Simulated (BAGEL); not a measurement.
# BH3 (SMILES [H]B([H])[H]) at HF/3-21G (density fitting with qzvpp-jkfit)

Aim: the electronic atomisation energy of BH3 at HF/3-21G (density fitting with qzvpp-jkfit), from 3 runs. 

Program for the calculation: BAGEL 1.2.2.

12 further runs of the same task are left out: 12 set aside as unsound or not needed.

### Step 1. The molecule

BH3 has 4 atoms, charge 0, and is taken as a singlet. SMILES: `[H]B([H])[H]`. Geometry: relaxed at GFN2-xTB.

Bond lengths: B1–H2 1.164 Å, B1–H3 1.165 Å, B1–H4 1.165 Å. Angles: H2–B1–H3 120.0°, H2–B1–H4 120.0°, H3–B1–H4 120.0°.

### Step 2. The energy at HF/3-21G (density fitting with qzvpp-jkfit)

hf.json reads:

```json
{ "bagel" : [

{
  "title" : "molecule",
  "basis" : "3-21g",
  "df_basis" : "qzvpp-jkfit",
  "angstrom" : "true",
  "geometry" : [
    { "atom" : "B", "xyz" : [       0.000060,       0.000030,      -0.001400 ] },
    { "atom" : "H", "xyz" : [       1.163870,      -0.030320,       0.015280 ] },
    { "atom" : "H", "xyz" : [      -0.555340,       1.023410,      -0.018650 ] },
    { "atom" : "H", "xyz" : [      -0.608600,      -0.993120,       0.004770 ] }
  ]
},

{ "title" : "hf" },

{ "title" : "print", "file" : "orbitals.molden", "orbitals" : "true" }

]}
```

Launch:

```bash
$ BAGEL_NUM_THREADS=1 BAGEL hf.json > hf.out
```

Output:

```text
* using 1 threads per process

  ===============================================================
  ===============================================================

  *** Geometry ***

  { "atom" : "B", "xyz" : [      0.000113,      0.000057,     -0.002646 ] },
  { "atom" : "H", "xyz" : [      2.199396,     -0.057296,      0.028875 ] },
  { "atom" : "H", "xyz" : [     -1.049441,      1.933965,     -0.035243 ] },
  { "atom" : "H", "xyz" : [     -1.150087,     -1.876725,      0.009014 ] },

  Number of auxiliary basis functions:      129

  Since a DF basis is specified, we compute 2- and 3-index integrals:
    o Being stored without compression. Storage requirement is 0.000 GB

  Number of basis functions:       15
  Number of electrons      :        8

    * METHOD: MOLECULE                             0.01

  *** RHF ***

  === Nuclear Repulsion ===
     7.6030819077

      * DIIS with orbital gradients will be used.

  === RHF iteration (3-21g) ===
      0        -26.22301657          0.02193683           0.00
      1        -26.23568700          0.00513033           0.00
      2        -26.23649476          0.00032385           0.00
      3        -26.23649957          0.00005789           0.00
      4        -26.23649975          0.00000333           0.00
      5        -26.23649975          0.00000020           0.00
      6        -26.23649975          0.00000001           0.00
    * SCF iteration converged.

    * Permanent dipole moment:
           (   -0.000181,    -0.000105,     0.002144) a.u.

    * METHOD: HF                                   0.02

    * METHOD: PRINT                                0.00

  ===============================================================
```

Run time: 0.18 s. Hardware: 1 thread of Arm Neoverse V2, shared host.

### Step 3. The B atom, same level

hf.json reads:

```json
{ "bagel": [

{
  "title": "molecule",
  "basis": "3-21g",
  "df_basis": "qzvpp-jkfit",
  "angstrom": "true",
  "geometry": [
    { "atom": "B", "xyz": [    0.000000,    0.000000,    0.000000 ] }
  ]
},
{
  "title": "uhf",
  "nopen": 1
},
{
  "title": "print",
  "file": "orbitals.molden",
  "orbitals": "true"
}

]}
```

Run the same way, it converges to -24.38978 Eh (log not shown).

### Step 4. The H atom at the same level

hf.json reads:

```json
{ "bagel" : [

{
  "title" : "molecule",
  "basis" : "3-21g",
  "df_basis" : "qzvpp-jkfit",
  "angstrom" : true,
  "geometry" : [
    { "atom" : "H", "xyz" : [    0.000000,    0.000000,    0.000000 ] }
  ]
},
{ "title" : "uhf", "nopen" : 1 },
{ "title" : "print", "file" : "orbitals.molden", "orbitals" : true }

]}
```

Run the same way, it converges to -0.49620 Eh (log not shown).

### Step 5. Summary of results

At HF/3-21G (density fitting with qzvpp-jkfit):

| quantity | value |
| --- | --- |
| molecule: total energy | -26.23650 Eh |
| molecule: dipole moment | 0.01 D |
| molecule: HOMO energy | -13.70 eV |
| molecule: LUMO energy | 2.14 eV |
| molecule: HOMO–LUMO gap | 15.84 eV |
| B atom: total energy | -24.38978 Eh |
| B atom: dipole moment | 0.00 D |
| B atom: ⟨S²⟩ | 0.750 |
| H atom: total energy | -0.49620 Eh |
| H atom: dipole moment | 0.00 D |
| H atom: ⟨S²⟩ | 0.750 |
| electronic atomisation energy | 9.745 eV |

**Reading.** Taking the molecule apart into free atoms costs 9.75 eV (225 kcal/mol), before zero-point energy and without spin-orbit coupling. Hartree–Fock lacks the correlation of the bonding pairs, which as a rule makes this value much too low; in minimal bases other errors can mask that. The basis has no polarisation functions, which makes bonds too weak.
